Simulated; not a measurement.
# AgF: relaxing the atoms and harmonic vibrations

Aim: for AgF, 4 runs in a chain (relaxing the atoms and harmonic vibrations).

Program: an electronic-structure code. Level of theory: CCSD(T) on Hartree-Fock, Gaussian basis def2-TZVPP, and further levels as typed in the inputs. These are calculated values, not measurements.

## Step 1: The structure to begin with

Bond lengths: Ag1–F2 1.960 Å.

Structure file:

```xyz
2

Ag    0.0000    0.0000    0.0000
F     0.0000    0.0000    1.9600
```

## Step 2: Relaxing the atoms: AgF

Input file input.yaml:

```yaml
relax:
  f_tol: 0.001
  max_steps: 200
crystal:
  periodic: [false, false, false]
  atoms:
    - { symbol: Ag, position_ang: [0.0, 0.0, 0.0] }
    - { symbol: F, position_ang: [0.0, 0.0, 1.96] }
basis:
  gaussian: { orbitals: def2-TZVPP }
hamiltonian:
  xc: hf
correlation:
  method: ccsd_t
scf:
  lower_state_search: "off"
```

Launch:

```bash
dft run input.yaml --threads 8 --pin off --max-ram 12288MiB --backend cpu --events-out ev --progress --plain --runs-dir out
```

Output, shortened:

```text
Warning: RAYON_NUM_THREADS=8 ignored (pool sized by the plan → 8); use --threads N
[...]
Functional definition: HF
[...]
656 factors; integrals over basis functions are off by at most 3.1e-4 eV
[...]
mean field -6682.83474701 eV, -245.5896471647 hartree, gradient 1.5e-6 eV, S^2 0.000000; 0 other end points of the search recorded, 0 dependent functions left out
1 core orbitals not correlated: weight in the atoms' cores, before any rotation towards them, 1.000 or more for the frozen orbitals, at most 0.000 for the correlated occupied ones
reference -6682.83474701 eV, -245.5896471647 hartree; 13, 13 occupied and 73, 73 virtual orbitals, 656 factors
second order -24.98067157 eV of doubles, -0.00000000 eV of singles
cycle   1  -23.48273997 eV  change     1.5e0 eV  update   1.3e-1
[...]
perturbative correction -0.70413197 eV, -0.0258763728 hartree
[...]
relax step   1: F+E_penalty+E_count = -6707.64903890 eV  Δ(F+E_penalty+E_count) = +0.000e0 eV  max|allowed force component| = 3.477e-1 eV/Å  Δτ_max = 0.0000 Å  (43 SCF iters, accepted)
[...]
relax step   3: F+E_penalty+E_count = -6707.65264779 eV  Δ(F+E_penalty+E_count) = -3.464e-4 eV  max|allowed force component| = 2.506e-3 eV/Å  Δτ_max = 0.0032 Å  (44 SCF iters, accepted)
[...]
relax step   4: F+E_penalty+E_count = -6707.65264380 eV  Δ(F+E_penalty+E_count) = +3.987e-6 eV  max|allowed force component| = 1.535e-5 eV/Å  Δτ_max = 0.0001 Å  (27 SCF iters, accepted)
Total energy: -6707.65264380 eV, -246.5016880493 hartree
Atom 0 at     0.000000    -0.000000    -0.010556 Å, force     0.000000    -0.000000    -0.000015 eV/Å
Atom 1 at    -0.000000     0.000000     1.970556 Å, force     0.000000    -0.000000     0.000015 eV/Å
Dipole moment:     0.000000     0.000000    -1.252831 e Å
Checks for a lower state left out: starts, cluster_reference, orbital_swaps, neighbouring_geometries, increment
```

Wall time 25 s (8 threads of Intel Xeon Platinum 8375C at 2.90GHz (Ice Lake), shared host); peak memory 0.55 GiB.

The steps of the relaxation:

| step | energy from step 1 (eV) | largest force component (eV/Å) |
| --- | --- | --- |
| 1 | 0.0000 | 0.3477 |
| 2 | -0.0033 | 0.1045 |
| 3 | -0.0036 | 0.0025 |
| 4 | -0.0036 | 0.0000 |

Step 1 is the start.

Before: Bond lengths: Ag1–F2 1.960 Å.

After: Bond lengths: Ag1–F2 1.981 Å.

## Step 3: Harmonic vibrations

It takes the final geometry of step 2.

Input file input.yaml:

```yaml
crystal:
  periodic: [false, false, false]
  atoms:
    - { symbol: Ag, position_ang: [0.0, 0.0, -0.01055642] }
    - { symbol: F, position_ang: [0.0, 0.0, 1.97055642] }
basis:
  gaussian: { orbitals: def2-TZVPP }
hamiltonian:
  xc: hf
correlation:
  method: ccsd_t
scf:
  lower_state_search: "off"
phonons: {}
```

Launch:

```bash
dft run input.yaml --threads 8 --pin off --max-ram 12288MiB --backend cpu --events-out ev --progress --plain --runs-dir out
```

Output, shortened:

```text
Warning: RAYON_NUM_THREADS=8 ignored (pool sized by the plan → 8); use --threads N
[...]
Functional definition: HF
[...]
656 factors; integrals over basis functions are off by at most 3.2e-4 eV
[...]
mean field -6682.85395663 eV, -245.5903531050 hartree, gradient 1.5e-6 eV, S^2 0.000000; 0 other end points of the search recorded, 0 dependent functions left out
1 core orbitals not correlated: weight in the atoms' cores, before any rotation towards them, 1.000 or more for the frozen orbitals, at most 0.000 for the correlated occupied ones
reference -6682.85395663 eV, -245.5903531050 hartree; 13, 13 occupied and 73, 73 virtual orbitals, 656 factors
second order -24.96006594 eV of doubles, -0.00000000 eV of singles
cycle   1  -23.46970448 eV  change     1.5e0 eV  update   1.3e-1
[...]
perturbative correction -0.70312035 eV, -0.0258391961 hartree
[...]
656 factors; integrals over basis functions are off by at most 3.2e-4 eV
[...]
1 core orbitals not correlated: weight in the atoms' cores, before any rotation towards them, 1.000 or more for the frozen orbitals, at most 0.000 for the correlated occupied ones
reference -6682.85211395 eV, -245.5902853878 hartree; 13, 13 occupied and 73, 73 virtual orbitals, 656 factors
second order -24.96244104 eV of doubles, -0.00000000 eV of singles
[...]
perturbative correction -0.70323319 eV, -0.0258433431 hartree
[...]
656 factors; integrals over basis functions are off by at most 3.2e-4 eV
[...]
mean field -6682.85568777 eV, -245.5904167232 hartree, gradient 1.2e-6 eV, S^2 0.000000; 0 other end points of the search recorded, 0 dependent functions left out
1 core orbitals not correlated: weight in the atoms' cores, before any rotation towards them, 1.000 or more for the frozen orbitals, at most 0.000 for the correlated occupied ones
reference -6682.85568777 eV, -245.5904167232 hartree; 13, 13 occupied and 73, 73 virtual orbitals, 656 factors
second order -24.95770775 eV of doubles, -0.00000000 eV of singles
[...]
cycle   6  -24.08544190 eV  change   -4.9e-3 eV  update   4.9e-3
```

## Step 4: The output, continued: cc-vib

The log, continued, shortened:

```text
cycle   7  -24.09481079 eV  change   -9.4e-3 eV  update   2.4e-3
[...]
perturbative correction -0.70301002 eV, -0.0258351416 hartree
[...]
656 factors; integrals over basis functions are off by at most 3.2e-4 eV
mean field -6682.85395776 eV, -245.5903531464 hartree, gradient 4.2e-7 eV, S^2 0.000000; 0 other end points of the search recorded, 0 dependent functions left out
1 core orbitals not correlated: weight in the atoms' cores, before any rotation towards them, 1.000 or more for the frozen orbitals, at most 0.000 for the correlated occupied ones
reference -6682.85395776 eV, -245.5903531464 hartree; 13, 13 occupied and 73, 73 virtual orbitals, 656 factors
second order -24.96006444 eV of doubles, -0.00000000 eV of singles
[...]
perturbative correction -0.70312096 eV, -0.0258392186 hartree
[...]
656 factors; integrals over basis functions are off by at most 3.2e-4 eV
[...]
1 core orbitals not correlated: weight in the atoms' cores, before any rotation towards them, 1.000 or more for the frozen orbitals, at most 0.000 for the correlated occupied ones
reference -6682.85211395 eV, -245.5902853878 hartree; 13, 13 occupied and 73, 73 virtual orbitals, 656 factors
second order -24.96244104 eV of doubles, -0.00000000 eV of singles
[...]
cycle  15  -24.09725170 eV  change   -3.8e-6 eV  update   3.0e-6
[...]
perturbative correction -0.70323385 eV, -0.0258433674 hartree
[...]
Total energy: -6707.65264395 eV, -246.5016880550 hartree
Atom 0 at     0.000000     0.000000    -0.010556 Å, force     0.000000     0.000000    -0.000015 eV/Å
Atom 1 at     0.000000     0.000000     1.970556 Å, force     0.000000    -0.000000     0.000016 eV/Å
Dipole moment:     0.000000    -0.000000    -1.252831 e Å
Vibrations: 512.37 cm⁻¹, zero-point energy 0.031763 eV
Checks for a lower state left out: starts, cluster_reference, orbital_swaps, neighbouring_geometries, increment
```

It took 80 s on 8 threads of Intel Xeon Platinum 8375C at 2.90GHz (Ice Lake), shared host; peak memory 0.55 GiB.

Harmonic frequencies from the force constants, with rigid motions projected out (i: imaginary):

```tsv
mode	cm⁻¹
1	513
```

## Step 5: Relaxing the atoms: CCSD(T) on Hartree-Fock, Gaussian basis def2-QZVPP

Input file input.yaml:

```yaml
relax:
  f_tol: 0.001
  max_steps: 200
crystal:
  periodic: [false, false, false]
  atoms:
    - { symbol: Ag, position_ang: [0.0, 0.0, 0.0] }
    - { symbol: F, position_ang: [0.0, 0.0, 1.96] }
basis:
  gaussian: { orbitals: def2-QZVPP.json }
hamiltonian:
  xc: hf
correlation:
  method: ccsd_t
scf:
  lower_state_search: "off"
```

Launch:

```bash
dft run input.yaml --threads 8 --pin off --max-ram 12288MiB --backend cpu --events-out ev --progress --plain --runs-dir out
```

Output, shortened:

```text
Warning: RAYON_NUM_THREADS=8 ignored (pool sized by the plan → 8); use --threads N
[...]
Functional definition: HF
[...]
1041 factors; integrals over basis functions are off by at most 4.5e-4 eV
[...]
mean field -6683.06178700 eV, -245.5979907303 hartree, gradient 2.6e-6 eV, S^2 0.000000; 0 other end points of the search recorded, 0 dependent functions left out
1 core orbitals not correlated: weight in the atoms' cores, before any rotation towards them, 1.000 or more for the frozen orbitals, at most 0.000 for the correlated occupied ones
reference -6683.06178700 eV, -245.5979907303 hartree; 13, 13 occupied and 131, 131 virtual orbitals, 1041 factors
second order -27.92239684 eV of doubles, -0.00000000 eV of singles
cycle   1  -26.18178338 eV  change     1.7e0 eV  update   1.3e-1
[...]
perturbative correction -0.93023768 eV, -0.0341856043 hartree
[...]
relax step   1: F+E_penalty+E_count = -6710.88053647 eV  Δ(F+E_penalty+E_count) = +0.000e0 eV  max|allowed force component| = 3.758e-1 eV/Å  Δτ_max = 0.0000 Å  (42 SCF iters, accepted)
[...]
relax step   3: F+E_penalty+E_count = -6710.88471186 eV  Δ(F+E_penalty+E_count) = -3.822e-4 eV  max|allowed force component| = 2.641e-3 eV/Å  Δτ_max = 0.0034 Å  (44 SCF iters, accepted)
[...]
relax step   4: F+E_penalty+E_count = -6710.88471180 eV  Δ(F+E_penalty+E_count) = +5.379e-8 eV  max|allowed force component| = 9.808e-6 eV/Å  Δτ_max = 0.0001 Å  (27 SCF iters, accepted)
Total energy: -6710.88471180 eV, -246.6204643577 hartree
Atom 0 at     0.000000    -0.000000    -0.011323 Å, force    -0.000000    -0.000000    -0.000010 eV/Å
Atom 1 at    -0.000000     0.000000     1.971323 Å, force     0.000000     0.000000     0.000010 eV/Å
Dipole moment:    -0.000000    -0.000000    -1.227903 e Å
Checks for a lower state left out: starts, cluster_reference, orbital_swaps, neighbouring_geometries, increment
```

Wall time 2.4 min (8 threads of Intel Xeon Platinum 8375C at 2.90GHz (Ice Lake), shared host); peak memory 2.4 GiB.

Relaxation path:

| step | E - E(step 1) (eV) | largest force component (eV/Å) |
| --- | --- | --- |
| 1 | 0.0000 | 0.3758 |
| 2 | -0.0038 | 0.1108 |
| 3 | -0.0042 | 0.0026 |
| 4 | -0.0042 | 0.0000 |

Step 1 is the start.

Before: Bond lengths: Ag1–F2 1.960 Å.

After: Bond lengths: Ag1–F2 1.983 Å.

## Step 6: Harmonic vibrations

It takes the final geometry of step 5.

Input file input.yaml:

```yaml
crystal:
  periodic: [false, false, false]
  atoms:
    - { symbol: Ag, position_ang: [0.0, 0.0, -0.01132258] }
    - { symbol: F, position_ang: [0.0, 0.0, 1.97132258] }
basis:
  gaussian: { orbitals: def2-QZVPP.json }
hamiltonian:
  xc: hf
correlation:
  method: ccsd_t
scf:
  lower_state_search: "off"
phonons: {}
```

Launch:

```bash
dft run input.yaml --threads 8 --pin off --max-ram 12288MiB --backend cpu --events-out ev --progress --plain --runs-dir out
```

Output, shortened:

```text
Warning: RAYON_NUM_THREADS=8 ignored (pool sized by the plan → 8); use --threads N
[...]
Functional definition: HF
[...]
1041 factors; integrals over basis functions are off by at most 4.7e-4 eV
[...]
mean field -6683.08287487 eV, -245.5987656951 hartree, gradient 2.1e-6 eV, S^2 0.000000; 0 other end points of the search recorded, 0 dependent functions left out
1 core orbitals not correlated: weight in the atoms' cores, before any rotation towards them, 1.000 or more for the frozen orbitals, at most 0.000 for the correlated occupied ones
reference -6683.08287487 eV, -245.5987656951 hartree; 13, 13 occupied and 131, 131 virtual orbitals, 1041 factors
second order -27.90035908 eV of doubles, -0.00000000 eV of singles
cycle   1  -26.16778953 eV  change     1.7e0 eV  update   1.3e-1
[...]
perturbative correction -0.92897805 eV, -0.0341393137 hartree
[...]
1 core orbitals not correlated: weight in the atoms' cores, before any rotation towards them, 1.000 or more for the frozen orbitals, at most 0.000 for the correlated occupied ones
reference -6683.08101270 eV, -245.5986972617 hartree; 13, 13 occupied and 131, 131 virtual orbitals, 1041 factors
second order -27.90272458 eV of doubles, -0.00000000 eV of singles
[...]
perturbative correction -0.92910903 eV, -0.0341441271 hartree
[...]
1041 factors; integrals over basis functions are off by at most 4.8e-4 eV
[...]
mean field -6683.08462600 eV, -245.5988300481 hartree, gradient 2.2e-6 eV, S^2 0.000000; 0 other end points of the search recorded, 0 dependent functions left out
1 core orbitals not correlated: weight in the atoms' cores, before any rotation towards them, 1.000 or more for the frozen orbitals, at most 0.000 for the correlated occupied ones
reference -6683.08462600 eV, -245.5988300481 hartree; 13, 13 occupied and 131, 131 virtual orbitals, 1041 factors
second order -27.89800984 eV of doubles, -0.00000000 eV of singles
[...]
cycle   9  -26.87110561 eV  change    9.1e-4 eV  update   4.9e-4
```

## Step 7: The output, continued: ccq-vib

Output, continued, shortened:

```text
cycle  10  -26.87172809 eV  change   -6.2e-4 eV  update   2.2e-4
[...]
perturbative correction -0.92884907 eV, -0.0341345736 hartree
[...]
1041 factors; integrals over basis functions are off by at most 4.7e-4 eV
mean field -6683.08287601 eV, -245.5987657369 hartree, gradient 4.3e-7 eV, S^2 0.000000; 0 other end points of the search recorded, 0 dependent functions left out
1 core orbitals not correlated: weight in the atoms' cores, before any rotation towards them, 1.000 or more for the frozen orbitals, at most 0.000 for the correlated occupied ones
reference -6683.08287601 eV, -245.5987657369 hartree; 13, 13 occupied and 131, 131 virtual orbitals, 1041 factors
second order -27.90035758 eV of doubles, -0.00000000 eV of singles
[...]
perturbative correction -0.92897801 eV, -0.0341393122 hartree
[...]
1041 factors; integrals over basis functions are off by at most 4.7e-4 eV
[...]
1 core orbitals not correlated: weight in the atoms' cores, before any rotation towards them, 1.000 or more for the frozen orbitals, at most 0.000 for the correlated occupied ones
reference -6683.08101270 eV, -245.5986972617 hartree; 13, 13 occupied and 131, 131 virtual orbitals, 1041 factors
second order -27.90272458 eV of doubles, -0.00000000 eV of singles
[...]
cycle  15  -26.87454099 eV  change   -4.3e-6 eV  update   3.3e-6
[...]
perturbative correction -0.92910903 eV, -0.0341441270 hartree
[...]
Total energy: -6710.88471178 eV, -246.6204643568 hartree
Atom 0 at     0.000000     0.000000    -0.011323 Å, force    -0.000000     0.000000    -0.000010 eV/Å
Atom 1 at     0.000000     0.000000     1.971323 Å, force    -0.000000     0.000000     0.000010 eV/Å
Dipole moment:    -0.000000    -0.000000    -1.227903 e Å
Vibrations: 513.76 cm⁻¹, zero-point energy 0.031849 eV
Checks for a lower state left out: starts, cluster_reference, orbital_swaps, neighbouring_geometries, increment
```

Run time: 8.1 min. Hardware: 8 threads of Intel Xeon Platinum 8375C at 2.90GHz (Ice Lake), shared host; peak memory 2.4 GiB.

Harmonic frequencies from the force constants, with rigid motions projected out (i: imaginary):

```tsv
mode	cm⁻¹
1	514
```

## Step 8: Results

```
step                                               level  energy above the lowest (eV)  charge  2S+1 typed  ⟨S²⟩  dipole (D)  bond (Å)     time
   2  CCSD(T) on Hartree-Fock, Gaussian basis def2-TZVPP                         0.000       0           1  0.00        6.02     1.981     25 s
   3  CCSD(T) on Hartree-Fock, Gaussian basis def2-TZVPP                         0.000       0           1  0.00        6.02     1.981     80 s
   5  CCSD(T) on Hartree-Fock, Gaussian basis def2-QZVPP                         0.000       0           1  0.00        5.90     1.983  2.4 min
   6  CCSD(T) on Hartree-Fock, Gaussian basis def2-QZVPP                         0.000       0           1  0.00        5.90     1.983  8.1 min
```

Energies compare only among runs of one formula, size, charge, level and basis; each such set counts from its lowest member.

| quantity | value |
| --- | --- |
| harmonic frequencies (step 3) | 513 cm⁻¹ |
| zero-point energy (step 3) | 0.032 eV |
| harmonic frequencies (step 6) | 514 cm⁻¹ |
| zero-point energy (step 6) | 0.032 eV |

What this shows: In step 3 all modes are real: a minimum. In step 6 all modes are real: a minimum.
